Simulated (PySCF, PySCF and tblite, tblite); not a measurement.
# C₅H₇BrO: conformers and averaged spectra, part 2 of 2

PySCF and tblite. Atoms count from 0.

## (5) Couplings, conformer 1: B3LYP/6-31G*+pcJ-1

What the job is given:

```
{"job": {"xc": "B3LYP", "basis": {"default": "6-31G*", "H": "pcJ-1"}, "nuclei": ["H", "F", "P", "Si", "B"], "kind": "j"}, "charge": 0, "multiplicity": 1}
Br    -1.572311    -1.334126     1.671750
C     -0.763109    -0.907665    -0.125511
C      0.673924    -1.265260    -0.142607
C      1.619263    -0.327090    -0.099011
O      1.415427     0.998643     0.015144
C      0.089559     1.371773     0.356015
C     -0.947219     0.570669    -0.424818
H     -1.344587    -1.534208    -0.803246
H      0.941634    -2.306114    -0.202011
H      2.671547    -0.559199    -0.177421
H     -0.057390     1.216438     1.432983
H      0.014390     2.439056     0.139032
H     -0.792313     0.724718    -1.496665
H     -1.949493     0.911893    -0.165800
```

Log:

```text
coarse grid: 55720 points
cycle   1  E = -2843.7650636465  dE = -7.390e-02  |g| = 5.478e-01  |ddm| = 3.431e+00
cycle   2  E = -2843.7161404364  dE =  4.892e-02  |g| = 7.598e-01  |ddm| = 1.052e+00
cycle   3  E = -2843.8241343841  dE = -1.080e-01  |g| = 1.443e-01  |ddm| = 6.617e-01
cycle   4  E = -2843.8280652650  dE = -3.931e-03  |g| = 5.637e-02  |ddm| = 1.721e-01
cycle   5  E = -2843.8287978980  dE = -7.326e-04  |g| = 1.513e-02  |ddm| = 5.973e-02
cycle   6  E = -2843.8288500237  dE = -5.213e-05  |g| = 5.976e-03  |ddm| = 1.823e-02
cycle   7  E = -2843.8288579338  dE = -7.910e-06  |g| = 8.406e-04  |ddm| = 5.341e-03
final grid: 117928 points
cycle   8  E = -2843.8288442000  dE =  1.256e-07  |g| = 1.168e-03  |ddm| = 2.328e-03
cycle   9  E = -2843.8288436340  dE =  5.660e-07  |g| = 1.869e-03  |ddm| = 2.943e-03
cycle  10  E = -2843.8288445368  dE = -9.028e-07  |g| = 2.386e-04  |ddm| = 1.919e-03
cycle  11  E = -2843.8288445498  dE = -1.298e-08  |g| = 4.025e-05  |ddm| = 2.415e-04
cycle  12  E = -2843.8288445502  dE = -4.088e-10  |g| = 7.224e-06  |ddm| = 5.078e-05
converged SCF energy = -2843.8288445502

Indirect spin-spin couplings (Hz)
  i      j    bonds     total        FC       PSO       DSO        SD
  7 H    8 H    3      7.220     6.677     0.141     0.402         -
  7 H    9 H    4     -1.059    -0.661     1.119    -1.517         -
  7 H   10 H    4     -0.322     0.153     1.111    -1.586         -
  7 H   11 H    4      1.373     1.766     1.234    -1.627         -
  7 H   12 H    3      4.572     4.003    -0.054     0.624         -
  7 H   13 H    3      2.476     2.090     0.405    -0.018         -
  8 H    9 H    3      7.197     7.287     0.155    -0.245         -
  8 H   10 H    5     -0.840    -0.467     0.841    -1.214         -
  8 H   11 H    5     -0.241     0.380     1.276    -1.897         -
  8 H   12 H    4     -0.768    -0.481     0.872    -1.159         -
  8 H   13 H    4      1.172     1.727     1.294    -1.849         -
  9 H   10 H    4     -1.002    -0.590     1.075    -1.487         -
  9 H   11 H    4     -0.638    -0.055     1.457    -2.040         -
  9 H   12 H    5     -0.238     0.135     0.794    -1.167         -
 10 H   11 H    2    -12.067   -12.006     1.603    -1.665         -
 10 H   12 H    3     13.434    14.061     1.775    -2.401         -
 10 H   13 H    3      2.719     2.229     0.128     0.362         -
 11 H   12 H    3      4.358     4.223     0.202    -0.066         -
 11 H   13 H    3      2.616     2.364     0.226     0.027         -
 12 H   13 H    2    -15.275   -15.354     1.730    -1.651         -
```

Run time: 41 s. Hardware: 1 thread of Intel Xeon Platinum 8175M at 2.50GHz, shared host; peak memory 0.86 GiB.

This run: HOMO -6.29 eV, LUMO -0.73 eV; dipole 2.11 D.

## (6) Couplings, conformer 2: B3LYP/6-31G*+pcJ-1

What the job is given:

```
{"job": {"xc": "B3LYP", "basis": {"default": "6-31G*", "H": "pcJ-1"}, "nuclei": ["H", "F", "P", "Si", "B"], "kind": "j"}, "charge": 0, "multiplicity": 1}
Br    -0.941233     2.566254    -1.144757
C     -0.300462     1.124357     0.059653
C      1.134938     0.829313    -0.210249
C      1.579950    -0.422946    -0.242572
O      0.854998    -1.531413     0.024874
C     -0.445433    -1.293256     0.532428
C     -1.133655    -0.128474    -0.172818
H     -0.455198     1.537408     1.060808
H      1.801132     1.651097    -0.408591
H      2.604285    -0.672564    -0.476526
H     -0.998482    -2.223417     0.386397
H     -0.372614    -1.088485     1.610023
H     -2.150039    -0.008244     0.202932
H     -1.178866    -0.340103    -1.243768
```

Log:

```text
coarse grid: 55720 points
cycle   1  E = -2843.7613856838  dE = -6.212e-02  |g| = 5.527e-01  |ddm| = 3.463e+00
cycle   2  E = -2843.7133042365  dE =  4.808e-02  |g| = 7.602e-01  |ddm| = 1.047e+00
cycle   3  E = -2843.8212032596  dE = -1.079e-01  |g| = 1.403e-01  |ddm| = 6.609e-01
cycle   4  E = -2843.8248445837  dE = -3.641e-03  |g| = 5.576e-02  |ddm| = 1.656e-01
cycle   5  E = -2843.8255665616  dE = -7.220e-04  |g| = 1.513e-02  |ddm| = 5.975e-02
cycle   6  E = -2843.8256186404  dE = -5.208e-05  |g| = 5.922e-03  |ddm| = 1.814e-02
cycle   7  E = -2843.8256265188  dE = -7.878e-06  |g| = 7.262e-04  |ddm| = 5.241e-03
final grid: 117928 points
cycle   8  E = -2843.8255631501  dE =  8.380e-08  |g| = 1.012e-03  |ddm| = 2.315e-03
cycle   9  E = -2843.8255627614  dE =  3.887e-07  |g| = 1.573e-03  |ddm| = 2.598e-03
cycle  10  E = -2843.8255634082  dE = -6.469e-07  |g| = 1.736e-04  |ddm| = 1.688e-03
cycle  11  E = -2843.8255634146  dE = -6.389e-09  |g| = 3.866e-05  |ddm| = 1.841e-04
cycle  12  E = -2843.8255634150  dE = -3.711e-10  |g| = 6.051e-06  |ddm| = 4.372e-05
converged SCF energy = -2843.8255634150

Indirect spin-spin couplings (Hz)
  i      j    bonds     total        FC       PSO       DSO        SD
  7 H    8 H    3      2.332     2.084     0.653    -0.405         -
  7 H    9 H    4     -2.534    -2.132     1.092    -1.494         -
  7 H   10 H    4     -0.694    -0.447     1.016    -1.263         -
  7 H   11 H    4      1.098     0.332    -0.889     1.656         -
  7 H   12 H    3      7.279     6.604    -0.032     0.708         -
  7 H   13 H    3     10.673    11.157     1.694    -2.178         -
  8 H    9 H    3      7.735     7.790     0.149    -0.204         -
  8 H   10 H    5     -0.525     0.061     1.268    -1.855         -
  8 H   11 H    5     -0.826    -0.496     0.857    -1.187         -
  8 H   12 H    4      1.426     1.996     1.301    -1.871         -
  8 H   13 H    4     -0.691    -0.421     0.826    -1.096         -
  9 H   10 H    4     -0.569     0.028     1.456    -2.054         -
  9 H   11 H    4     -1.112    -0.583     1.131    -1.661         -
  9 H   12 H    5      0.160     0.750     1.283    -1.873         -
 10 H   11 H    2    -12.545   -12.247     1.655    -1.954         -
 10 H   12 H    3      2.788     2.622     0.235    -0.069         -
 10 H   13 H    3      4.622     4.394     0.177     0.051         -
 11 H   12 H    3      2.181     1.957     0.244    -0.019         -
 11 H   13 H    3     13.418    14.073     1.790    -2.445         -
 12 H   13 H    2    -13.641   -13.876     1.676    -1.441         -
```

Run time: 44 s. Hardware: 1 thread of Intel Xeon Platinum 8175M at 2.50GHz, shared host; peak memory 0.86 GiB.

This run: HOMO -6.29 eV, LUMO -0.50 eV; dipole 2.11 D.

## (7) The ensemble: properties at PBE0/pcSseg-1

What the job is given:

```
{"job": {"study": "conf", "smiles": "Br[C@@H]1C=COCC1", "search": {"seed": 624, "n_embed": 60, "ff_keep": 14, "window": 3.0, "nmax": 10, "temps": [220, 260, 298.15, 340, 380], "t_ref": 298.15, "order": 0.0005}, "level": {"nmr": {"xc": "PBE0", "basis": "pcSseg-1"}, "j": {"xc": "B3LYP", "basis": {"default": "6-31G*", "H": "pcJ-1"}, "nuclei": ["H", "F", "P", "Si", "B"]}}, "kind": "conf"}, "charge": 0, "multiplicity": 1}
Br    -1.572311    -1.334126     1.671750
C     -0.763109    -0.907665    -0.125511
C      0.673924    -1.265260    -0.142607
C      1.619263    -0.327090    -0.099011
O      1.415427     0.998643     0.015144
C      0.089559     1.371773     0.356015
C     -0.947219     0.570669    -0.424818
H     -1.344587    -1.534208    -0.803246
H      0.941634    -2.306114    -0.202011
H      2.671547    -0.559199    -0.177421
H     -0.057390     1.216438     1.432983
H      0.014390     2.439056     0.139032
H     -0.792313     0.724718    -1.496665
H     -1.949493     0.911893    -0.165800
```

Log:

```text
conformer  sym    E(xTB)   E(DFT)   G(298.15 K)  weight  dipole/D
    1     C1      0.000    0.000    0.000   0.9845    1.897
    2     C1      1.221    2.576    2.460   0.0155    1.980

mean shielding (ppm) by class
class atoms           220 K      260 K   298.15 K      340 K      380 K
  0 Br 0           1896.557   1897.286   1898.358   1899.931   1901.758
  1 C  1            128.666    128.676     128.69    128.711    128.736
  2 C  2             77.283     77.277     77.269     77.258     77.244
  3 C  3             30.943     30.957     30.977     31.007     31.042
  4 O  4            209.201    209.248    209.318     209.42    209.538
  5 C  5            122.602    122.582    122.553     122.51     122.46
  6 C  6            150.631    150.623    150.611    150.592    150.571
  7 H  7             26.831     26.831     26.831      26.83      26.83
  8 H  8             26.496     26.496     26.498     26.499     26.501
  9 H  9             25.074     25.075     25.075     25.076     25.077
 10 H  10            26.972     26.974     26.977     26.981     26.986
 11 H  11            27.397     27.398     27.401     27.405      27.41
 12 H  12            29.305     29.307     29.309     29.311     29.315
 13 H  13             29.67     29.669     29.667     29.664      29.66
```

The search (ETKDG and KDG, MMFF94s, GFN2-xTB) embedded 60 structures, kept 2 distinct ones after the force field and 2 after xTB; 2 were carried on (window 3.0 kcal/mol at the search's own energies). Energies: PBE0/pcSseg-1 with D3(BJ).

The conformers at 298 K:

```csv
no.,group,mirror pair,ΔE xTB,ΔE DFT,ΔG,weight (%),μ (D),"A, B, C (GHz)"
1,C1,no,0.00,0.00,0.00,98.5,1.90,"3.84, 1.10, 1.00"
2,C1,no,1.22,2.58,2.46,1.6,1.98,"4.95, 0.93, 0.82"
```

Energies in kcal/mol. ΔG holds xTB vibrations and rotation, symmetry numbers and mirror pairs.

Weights (%) by temperature:

```csv
no.,220 K,260 K,298 K,340 K,380 K
1,99.7,99.2,98.5,97.4,96.2
2,0.3,0.8,1.6,2.6,3.8
```

How the weights hang on the way they are made:

```csv
scheme,1,2,mean μ (D)
DFT free energy,98,2,1.90
"DFT energy, symmetry counted",99,1,1.90
DFT energy alone,99,1,1.90
"xTB energy, symmetry counted",89,11,1.91
xTB free energy,87,13,1.91
lowest conformer only,100,0,1.90
equal weights,50,50,1.94
conformers found from three starts alone,100,0,1.90
```

Shifts against references run at the same level (1H TMS 31.72, 17O H2O 336.1, 79Br HBr 2622, 13C TMS 186.9 ppm of shielding), by class of atoms, at 298 K:

```csv
atoms,environment,no. 1,no. 2,average
C3,alkene carbon bearing oxygen,156.0,153.2,155.9
C2,β carbon of an enol-ether or enamine type C=C,109.6,110.7,109.7
C5,sp3 CH2 bonded to O,64.3,68.4,64.4
C1,allylic sp3 CH bonded to Br,58.3,56.3,58.2
C6,sp3 CH2 in a ring,36.3,38.0,36.3
H9,hydrogen on an alkene carbon bearing oxygen,6.64,6.55,6.64
H8,hydrogen on a β carbon of an enol-ether or enamine type C=C,5.22,5.05,5.22
H7,hydrogen on an allylic sp3 CH bonded to Br,4.89,4.91,4.89
H10,hydrogen on an sp3 CH2 bonded to O,4.75,4.34,4.74
H11,hydrogen on an sp3 CH2 bonded to O,4.32,3.95,4.32
H12,hydrogen on an sp3 CH2 in a ring,2.41,2.14,2.41
H13,hydrogen on an sp3 CH2 in a ring,2.05,2.32,2.05
Br0,bromine bonded to C,726,577,724
O4,ether oxygen,126.9,117.3,126.8
```

Couplings (Hz, B3LYP/6-31G*+pcJ-1; one pair named for each class), from conformers that hold 100 % of the weight:

```csv
pair,bonds,no. 1,no. 2,average
H12–H13,2,-15.3,-13.6,-15.2
H10–H11,2,-12.1,-12.5,-12.1
H10–H12,3,13.4,2.8,13.3
H8–H9,3,7.2,7.7,7.2
H7–H8,3,7.2,2.3,7.1
H7–H12,3,4.6,7.3,4.6
H11–H12,3,4.4,2.2,4.3
H11–H13,3,2.6,13.4,2.8
H10–H13,3,2.7,4.6,2.8
H7–H13,3,2.5,10.7,2.6
H7–H11,4,1.4,1.1,1.4
H8–H13,4,1.2,-0.7,1.1
H7–H9,4,-1.1,-2.5,-1.1
H9–H10,4,-1.0,-0.6,-1.0
H8–H12,4,-0.8,1.4,-0.7
H9–H11,4,-0.6,-1.1,-0.7
```

Effective distances for nuclear Overhauser effects, ⟨r⁻⁶⟩^(−1/6) over all pairs of two classes (Å): H12···H13 1.77; H10···H11 1.78; H7···H12 2.43; H8···H9 2.46; H7···H8 2.49; H10···H13 2.50; H11···H12 2.50; H11···H13 2.51.

## (8) Outcome

What follows sums up all 2 parts.

| quantity | value |
| --- | --- |
| conformers | 2; the first in weight is no. 1 (C1), 98 % at 298 K |
| root-mean-square dipole | 1.90 D |
| averaged 13C shifts (PBE0/pcSseg-1) | 155.9, 109.7, 64.4, 58.2, 36.3 ppm |
| averaged 1H shifts (PBE0/pcSseg-1) | 6.64, 5.22, 4.89, 4.74, 4.32, 2.41, 2.05 ppm |

What this shows: Conformer 1 leads with 98 % at 298 K, and its share goes from 100 % at 220 K to 96 % at 380 K. Among vicinal couplings, H11–H13 differs most between the conformers listed (2.6 for no. 1, 13.4 for no. 2; average 2.8 Hz). Spin-orbit coupling is left out, which matters at and beside the heavy atoms.
